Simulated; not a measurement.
# WC: pressure up to the limit of the methods

Aim: compress WC (NiAs type) step by step, far beyond the usual range, and follow pressure and electronic structure. The runs shown use LAPW, crystal datasets and norm-conserving. Companion runs by PAW are cited. Its runs: the reference run (LAPW); volume scaled by 1 (crystal datasets and norm-conserving); volume scaled by 0.94 (LAPW and crystal datasets); volume scaled by 0.88 (LAPW); volume scaled by 0.8 (LAPW); volume scaled by 0.72 (LAPW and norm-conserving); volume scaled by 0.64 (LAPW and crystal datasets); volume scaled by 0.55 (LAPW, crystal datasets and norm-conserving).

Computed with an electronic-structure code (DFT PBE, with the methods named in each step, unless a step's input says otherwise).

1 further run of the same task is left out (for a known fault of the program).

## Step 1: The system as given

It takes space group P6_3/mmc (No. 194, hexagonal). Conventional cell: a = 2.917 Å, b = 2.917 Å, c = 5.754 Å, α = 90.00°, β = 90.00°, γ = 120.00°. Around W (site symmetry -3m) lie 6 C at 2.21 Å. C (site symmetry -6m2) has 6 W at 2.21 Å as nearest neighbours.

Structure file:

```
W C
1.0
     2.91708    0.00000    0.00000
    -1.45854    2.52626    0.00000
     0.00000    0.00000    5.75358
W C
2 2
Direct
  0.00000 0.00000 0.00000
  0.00000 0.00000 0.50000
  0.33333 0.66667 0.25000
  0.66667 0.33333 0.75000
```

Whether this phase is the stable one at these pressures isn't tested.

Atoms are numbered in the order of the input: W1, W2, C3, C4.

## Step 2: The reference volume, LAPW

Input file input.yaml:

```yaml
crystal:
  lattice:
    - [2.9170763517, 0.0, 0.0]
    - [-1.4585381759, 2.5262622253, 0.0]
    - [0.0, 0.0, 5.7535838605]
  atoms:
    - { symbol: W, position: [0.0, 0.0, 0.0] }
    - { symbol: W, position: [0.0, 0.0, 0.5] }
    - { symbol: C, position: [0.3333333333, 0.6666666667, 0.25] }
    - { symbol: C, position: [0.6666666667, 0.3333333333, 0.75] }
kpoints:
  mp_grid: { grid: [10, 10, 6] }
  band_path:
    path:
      - [0.0, 0.0, 0.0]
      - [0.5, 0.0, 0.0]
      - [0.3333333333, 0.3333333333, 0.0]
      - [0.0, 0.0, 0.0]
      - [0.0, 0.0, 0.5]
      - [0.5, 0.0, 0.5]
      - [0.3333333333, 0.3333333333, 0.5]
      - [0.0, 0.0, 0.5]
      - [0.5, 0.0, 0.5]
    npoints: 14
scf:
  occupations: { method: fermi_dirac, width: 0.05 }
hamiltonian:
  xc: pbe
  pseudopotentials: { kind: all_electron, lapw: { basis_error: 0.001 } }
output:
  forces: true
  stress: true
  eigenvalues: true
  populations: true
  dos: { projected: true, de: 0.2, e_range: [-14, 8] }
```

Command:

```
dft run input.yaml --threads 1 --pin off --max-ram 3072MiB --backend cpu --events-out ev --progress --plain --runs-dir out
```

The program printed:

```text
W: projections on atomic orbitals take those of the free atom 1s2 2s2 2p6 3s2 3p6 3d10 4s2 4p6 4d10 4f14 5s2 5p6 5d4 6s2, of charge +0.00 (hamiltonian.pseudopotentials.projection_atoms)
C: projections on atomic orbitals take those of the free atom 1s2 2s2 2p2, of charge +0.00 (hamiltonian.pseudopotentials.projection_atoms)
LAPW: plane waves up to 9.289 Å⁻¹, error target 1.0e-3 eV per atom; small_component_spin mean_spin; C in spheres of 0.914 Å, 6 of its electrons in bands, Dirac shells []; W in spheres of 1.300 Å, 44 of its electrons in bands, Dirac shells []
Engine: dft
Pseudopotentials: kind: all_electron
Pseudopotential: W, LAPW, valence charge 44, Koelling and Harmon's equation, gaussian nucleus
Pseudopotential: C, LAPW, valence charge 6, Koelling and Harmon's equation, gaussian nucleus
Functional definition: PBE
  parameter kappa = 0.804
  parameter beta = 0.06672455060314922
  exchange = pbe_x(kappa = kappa, mu = beta*pi^2/3)
  correlation = pbe_c(beta = beta)
Crystal: 4 atoms, lattice volume = 42.400 Å³
Basis set: ecut = 328.76445172294945 eV, 623 PW (Γ), exchange–correlation at level 2
Bands: 60, of which v1, the nominal top of the filled ones, is band 50 counted from 1 (49 counted from 0)
Symmetry: 24 space group operations
Space group: P63/mmc (ITA 194), of the structure as read, at distance tolerance 3.5e-5 Å
k-points: 56 of 600
Non-local potential: W, projectors of the file, none
Non-local potential: C, projectors of the file, none
Initial density: superposition of atomic densities (chi_scale 0.1, normalization cell, long waves kept (reshape's long-wave potential 0.00 eV rms))
Initial wavefunctions: plane waves of lowest kinetic energy (no species holds an atomic orbital)
Functional: x = pbe(κ = 0.804, μ = 0.2195149727645171), c = pbe(β = 0.06672455060314922)
iter 1 solved again at ethr=8.31e-3 eV; its pass at ethr=1.00e-1 eV (dr2=8.31e0 eV) is discarded
SCF iter   1: F=—  HF=-880480.936308 eV  |F-HF|=—  |Δ(HF+E_count)|=         —  Δρ=1.23e-1  dr2=8.31e0  ethr=8.31e-3  ⟨swp⟩=2.0  Hψ=20763  notcnv=0
preconditioner: auto → Kerker (q_TF=auto, 3.148 Å⁻¹)  [metal: Δε(μ)=0.064 eV  Ē_g=27.399 eV  σ=0.050 eV  W_gap=0.31  n_scr=22 (ndim 8)  ℏωp=44.2 eV  f_vac=0.000  D(μ)=1.25/eV (n_scr^D=4)]
iter 2 solved again at ethr=1.64e-4 eV; its pass at ethr=8.31e-3 eV (dr2=1.64e-1 eV) is discarded
SCF iter   2: F=—  HF=-880478.009857 eV  |F-HF|=—  |Δ(HF+E_count)|=    2.93e0  Δρ=2.18e-2  dr2=1.64e-1  ethr=1.64e-4  ⟨swp⟩=2.0  Hψ=17091  notcnv=0
SCF iter   3: F=—  HF=-880477.974545 eV  |F-HF|=—  |Δ(HF+E_count)|=         —  Δρ=2.45e-2  dr2=3.31e-1  ethr=1.64e-4  ⟨swp⟩=2.5  Hψ=10627  notcnv=0
the basis was enlarged: its passes take 720.6 KiB over the memory plan, 1 of 1 planned eigensolver slots
SCF iter   4: F=—  HF=-880477.979619 eV  |F-HF|=—  |Δ(HF+E_count)|=   5.07e-3  Δρ=9.88e-3  dr2=5.18e-2  ethr=1.64e-4  ⟨swp⟩=2.0  Hψ=9989  notcnv=0
SCF iter   5: F=—  HF=-880477.944239 eV  |F-HF|=—  |Δ(HF+E_count)|=   3.54e-2  Δρ=2.66e-3  dr2=1.96e-3  ethr=5.18e-5  ⟨swp⟩=2.2  Hψ=10180  notcnv=0
SCF iter   6: F=—  HF=-880477.944312 eV  |F-HF|=—  |Δ(HF+E_count)|=   7.30e-5  Δρ=8.78e-4  dr2=4.25e-4  ethr=1.96e-6  ⟨swp⟩=2.0  Hψ=9890  notcnv=0
SCF iter   7: F=—  HF=-880477.944221 eV  |F-HF|=—  |Δ(HF+E_count)|=   9.05e-5  Δρ=3.27e-4  dr2=4.81e-5  ethr=4.25e-7  ⟨swp⟩=2.0  Hψ=9892  notcnv=0
SCF iter   8: F=—  HF=-880477.944221 eV  |F-HF|=—  |Δ(HF+E_count)|=   2.43e-7  Δρ=1.22e-4  dr2=8.70e-6  ethr=4.81e-8  ⟨swp⟩=2.0  Hψ=9892  notcnv=0
SCF iter   9: F=—  HF=-880477.944219 eV  |F-HF|=—  |Δ(HF+E_count)|=   2.02e-6  Δρ=3.59e-5  dr2=6.25e-7  ethr=8.70e-9  ⟨swp⟩=2.7  Hψ=10058  notcnv=0
SCF iter  10: F=-880477.944219 eV  HF=-880477.944219 eV  |F-HF|=1.22e-8  |Δ(HF+E_count)|=   8.96e-8  Δρ=9.56e-6  dr2=4.57e-8  ethr=6.25e-10  ⟨swp⟩=2.8  Hψ=10131  notcnv=0
SCF 1 converged in 10 iterations: F = -880477.944219 eV  dr2 = 4.57e-8
NSCF: frozen V_eff on 113 k-points
SCF converged after 10 iterations
Free energy (F): -880477.944219 eV
Harris-Foulkes:  -880477.944219 eV  (|F-HF|=1.22e-8)
Internal energy: -880477.934338 eV  (E = F + TS)
E sigma→0 (E₀):  -880477.939278 eV
Entropy (-TS):   -0.009881 eV (-2.470 meV/atom)
Fermi energy:    25.283798 eV
--- Per-component energies (eV) ---
  E_band       = -9869.180849
  E_kinetic    = 985832.808559
  E_xc         = -17961.189887
  E_electrostatic = -1848349.553010  (all electrons and nuclei)
  E_smearing   = -0.009881  (= −TS)
  E_closure    = 0.000000  (closes the sum)
  E_atoms      = -880436.842893  (free atoms, spherical and without spin; not in F)
  Σ components = -880477.944219   (vs F -880477.944219, Δ=0.00e0)
  Basis errors (estimates in eV, not in F): energy 3.6e-4 per atom: plane waves 3.2e-4 (1.8e-4 summed), levels above the bands 6.9e-98, relativity 5.0e-8, radial functions 3.6e-5, core shells 1.3e-7; eigenvalues (radial functions only) 3.2e-6; not estimated: angular momenta, meshes, grids; target (lapw.basis_error) 1.0e-3; muffin-tin radii C 0.914 Å, W 1.300 Å
--- Forces (eV/Å), atoms counted from 1 ---
  atom   1  W     -0.00000000     0.00000000    -0.00000000
  atom   2  W     -0.00000000     0.00000000     0.00000000
  atom   3  C      0.00000000    -0.00000000     0.00000000
  atom   4  C     -0.00000000     0.00000000     0.00000000
  max |Σ_I F_I| component: 1.85e-17 eV/Å
--- Stress (GPa, compression-positive) ---
        0.069460       0.000000       0.000000
        0.000000       0.069460       0.000000
        0.000000       0.000000       0.036169
  P = ⅓ Tr σ = 0.0584 GPa (0.584 kbar)
--- Band table (eV; the first three rows and the last of 56) ---
  k-point 0: bands = ["-392.7957", "-392.7957", "-392.7957", "-392.7957", "-392.7751", "-392.7751", "-240.3874", "-240.3874", "-207.8640", "-207.8640", "-207.8640", "-207.8640", "-207.8397", "-207.8397", "-207.8342", "-207.8342", "-207.8342", "-207.8342", "-48.8288", "-48.7948", "-13.4895", "-12.8385", "-12.7812", "-12.7812", "-12.7232", "-12.7232", "-3.0667", "-3.0622", "-3.0291", "-3.0291", "-3.0216", "-3.0212", "-3.0212", "-3.0156", "-3.0155", "-3.0087", "-3.0087", "-3.0004", "-2.9958", "-2.9958", "10.8239", "14.5466", "16.5964", "20.8854", "21.3265", "21.3265", "24.3774", "24.4510", "24.4510", "25.1794", "25.1794", "26.2625", "26.2625", "28.2821", "28.2821", "28.8377", "33.1636", "33.1636", "33.1721", "33.2674"]
  k-point 1: bands = ["-392.7957", "-392.7957", "-392.7957", "-392.7957", "-392.7751", "-392.7751", "-240.3874", "-240.3874", "-207.8640", "-207.8640", "-207.8640", "-207.8640", "-207.8397", "-207.8397", "-207.8342", "-207.8342", "-207.8342", "-207.8342", "-48.8265", "-48.7971", "-13.4478", "-12.8841", "-12.7773", "-12.7773", "-12.7271", "-12.7271", "-3.0664", "-3.0624", "-3.0285", "-3.0285", "-3.0217", "-3.0217", "-3.0204", "-3.0156", "-3.0155", "-3.0079", "-3.0079", "-3.0021", "-2.9967", "-2.9967", "10.9849", "13.9948", "17.2034", "20.7489", "21.4499", "21.4499", "23.9751", "23.9751", "24.4511", "25.2827", "25.2827", "26.4793", "26.4793", "28.2127", "28.4984", "28.4984", "32.7931", "32.7931", "33.5232", "33.5319"]
  k-point 2: bands = ["-392.7957", "-392.7957", "-392.7957", "-392.7957", "-392.7751", "-392.7751", "-240.3874", "-240.3874", "-207.8640", "-207.8640", "-207.8640", "-207.8640", "-207.8397", "-207.8397", "-207.8342", "-207.8342", "-207.8342", "-207.8342", "-48.8203", "-48.8033", "-13.3325", "-13.0072", "-12.7667", "-12.7667", "-12.7378", "-12.7378", "-3.0653", "-3.0631", "-3.0270", "-3.0270", "-3.0230", "-3.0230", "-3.0169", "-3.0156", "-3.0155", "-3.0063", "-3.0056", "-3.0056", "-2.9992", "-2.9992", "11.4486", "13.0533", "18.2964", "20.2568", "21.8134", "21.8134", "23.1521", "23.1521", "24.8357", "25.5760", "25.5760", "26.4041", "26.4041", "26.9345", "29.3459", "29.3459", "31.8324", "31.8324", "34.1776", "34.1803"]
  k-point 55: bands = ["-392.7957", "-392.7957", "-392.7957", "-392.7957", "-392.7751", "-392.7751", "-240.3874", "-240.3874", "-207.8640", "-207.8640", "-207.8640", "-207.8640", "-207.8397", "-207.8397", "-207.8342", "-207.8342", "-207.8342", "-207.8342", "-48.7507", "-48.7507", "-13.3502", "-13.3502", "-13.2057", "-13.2057", "-13.0195", "-13.0195", "-3.0484", "-3.0484", "-3.0378", "-3.0378", "-3.0258", "-3.0258", "-3.0220", "-3.0220", "-3.0102", "-3.0102", "-3.0071", "-3.0071", "-2.9984", "-2.9984", "14.5024", "14.5024", "19.1747", "19.1747", "20.2025", "20.2025", "21.0542", "21.0542", "24.4293", "24.4293", "27.9982", "27.9982", "29.2939", "29.2939", "30.2957", "30.2957", "34.5747", "34.5747", "36.6550", "36.6550"]
--- Löwdin populations: 4 sites ---
  site symbol       q [e]
     0      W     73.1988
     1      W     73.1988
     2      C      6.7325
     3      C      6.7325
  spilling = 0.000858 (of n_electrons = 160.000000)
```

It took 70 s on 1 thread of Intel Xeon Platinum 8488C (Sapphire Rapids), shared host; peak memory 0.63 GiB.

Read from it: pressure 0.06 GPa; no gap.

At the corners of the path (eV, zero at the Fermi level):

| point | band 47 | band 48 | band 49 | band 50 | band 51 | band 52 | band 53 |
| --- | --- | --- | --- | --- | --- | --- | --- |
| Γ | -0.91 | -0.83 | -0.83 | -0.10 | -0.10 | 0.98 | 0.98 |
| M | -3.84 | -2.42 | -1.91 | -0.36 | 2.03 | 3.76 | 4.20 |
| K | -4.79 | -1.87 | -0.03 | -0.03 | 1.64 | 1.64 | 1.95 |
| Γ | -0.91 | -0.83 | -0.83 | -0.10 | -0.10 | 0.98 | 0.98 |
| A | -2.89 | -2.89 | 0.41 | 0.41 | 0.71 | 0.71 | 0.71 |
| L | -3.05 | -3.05 | -1.86 | -1.86 | 3.96 | 3.96 | 4.11 |
| H | -4.55 | -4.55 | -0.78 | -0.78 | 2.81 | 2.81 | 3.90 |
| A | -2.89 | -2.89 | 0.41 | 0.41 | 0.71 | 0.71 | 0.71 |
| L | -3.05 | -3.05 | -1.86 | -1.86 | 3.96 | 3.96 | 4.11 |

States per cell, counted by energy window (eV from the Fermi level, on a grid of 0.20 eV):

| from | to | total | W 5d | C 2p |
| --- | --- | --- | --- | --- |
| -10 | -9 | 0.03 | 0.00 | 0.00 |
| -9 | -8 | 0.02 | 0.00 | 0.01 |
| -8 | -7 | 0.47 | 0.17 | 0.21 |
| -7 | -6 | 2.06 | 0.83 | 0.95 |
| -6 | -5 | 1.72 | 0.78 | 0.80 |
| -5 | -4 | 2.85 | 1.39 | 1.29 |
| -4 | -3 | 2.86 | 1.49 | 1.25 |
| -3 | -2 | 1.84 | 0.74 | 0.99 |
| -2 | -1 | 2.21 | 1.55 | 0.56 |
| -1 | 0 | 1.87 | 1.38 | 0.41 |
| 0 | 1 | 0.80 | 0.68 | 0.10 |
| 1 | 2 | 1.58 | 1.19 | 0.31 |
| 2 | 3 | 2.07 | 1.43 | 0.50 |
| 3 | 4 | 2.18 | 1.60 | 0.43 |
| 4 | 5 | 2.94 | 2.20 | 0.53 |

## Step 3: Volume scaled by 1, crystal datasets

Input file input.yaml:

```yaml
crystal:
  lattice:
    - [2.9170763517, 0.0, 0.0]
    - [-1.4585381759, 2.5262622253, 0.0]
    - [0.0, 0.0, 5.7535838605]
  atoms:
    - { symbol: W, position: [0.0, 0.0, 0.0] }
    - { symbol: W, position: [0.0, 0.0, 0.5] }
    - { symbol: C, position: [0.3333333333, 0.6666666667, 0.25] }
    - { symbol: C, position: [0.6666666667, 0.3333333333, 0.75] }
kpoints:
  mp_grid: { grid: [10, 10, 6] }
scf:
  occupations: { method: fermi_dirac, width: 0.05 }
hamiltonian:
  xc: pbe
  pseudopotentials: { kind: all_electron, datasets: crystal }
output:
  forces: true
  stress: true
  eigenvalues: true
```

Command:

```
dft run input.yaml --threads 1 --pin off --max-ram 3072MiB --backend cpu --events-out ev --progress --plain --runs-dir out
```

The program printed (excerpt; [...] marks lines left out):

```text
[...]
band count auto-derived: 29 (N_el = 36.0; filled up to band 18; 22 by the electrons, moments and atoms)
[...]
[... 1 set-up line as earlier in the session ...]
Pseudopotential: W, paw, valence charge 28, recommended cutoff 340 eV (normal), Koelling and Harmon's equation, gaussian nucleus
Pseudopotential: C, paw, valence charge 4, recommended cutoff 340 eV (normal), Koelling and Harmon's equation, gaussian nucleus
[... 1 set-up line as earlier in the session ...]
[...]
  atom   3  C     -0.00000000    -0.00000000     0.00000000
  atom   4  C      0.00000000     0.00000000     0.00000000
[...]
--- Stress (GPa, compression-positive) ---
        0.067527       0.000000       0.000000
        0.000000       0.067527       0.000000
        0.000000       0.000000       0.031331
  P = ⅓ Tr σ = 0.0555 GPa (0.555 kbar)
  It holds what live shells' own plane waves past their cutoff add
--- Band table (eV; the first three rows and the last of 56) ---
[... band rows left out ...]
[...]
```

Wall time 27 s (1 thread of Intel Xeon Platinum 8488C (Sapphire Rapids), shared host); peak memory 1 GiB.

Result: pressure 0.06 GPa; no gap.

## Step 4: Volume scaled by 1, norm-conserving

Edit input.yaml of step 3 so:

```diff
@@ -16,3 +16,3 @@
   xc: pbe
-  pseudopotentials: { kind: all_electron, datasets: crystal }
+  pseudopotentials: { kind: nc }
 output:
```

Command:

```
dft run input.yaml --threads 1 --pin off --max-ram 3072MiB --backend cpu --events-out ev --progress --plain --runs-dir out
```

The program printed (excerpt; [...] marks lines left out):

```text
[...]
Pseudopotentials: kind: nc
Pseudopotential: W, nc, valence charge 14, recommended cutoff 1006.821291 eV (normal), W.nc.paw (PseudoDojo's, or run here from an input of PseudoDojo's: the run reads no file of this project's for it)
Pseudopotential: C, nc, valence charge 4, recommended cutoff 1115.666836 eV (normal), C.nc.paw
[... 1 set-up line as earlier in the session ...]
[...]
Crystal: 4 atoms, lattice volume = 42.400 Å³
[...]
  atom   2  W     -0.00000000    -0.00000000     0.00000000
  atom   3  C     -0.00000000    -0.00000000     0.00000000
  atom   4  C      0.00000000     0.00000000     0.00000000
[...]
--- Stress (GPa, compression-positive) ---
        0.208217       0.000000       0.000000
        0.000000       0.208217       0.000000
        0.000000       0.000000       0.251445
  P = ⅓ Tr σ = 0.2226 GPa (2.226 kbar)
--- Band table (eV; the first three rows and the last of 56) ---
[... band rows left out ...]
[...]
```

It took 6.5 s on 1 thread of Intel Xeon Platinum 8488C (Sapphire Rapids), shared host; peak memory 0.47 GiB.

This run gives: pressure 0.22 GPa; no gap.

(Part 1 of 3 ends here.)
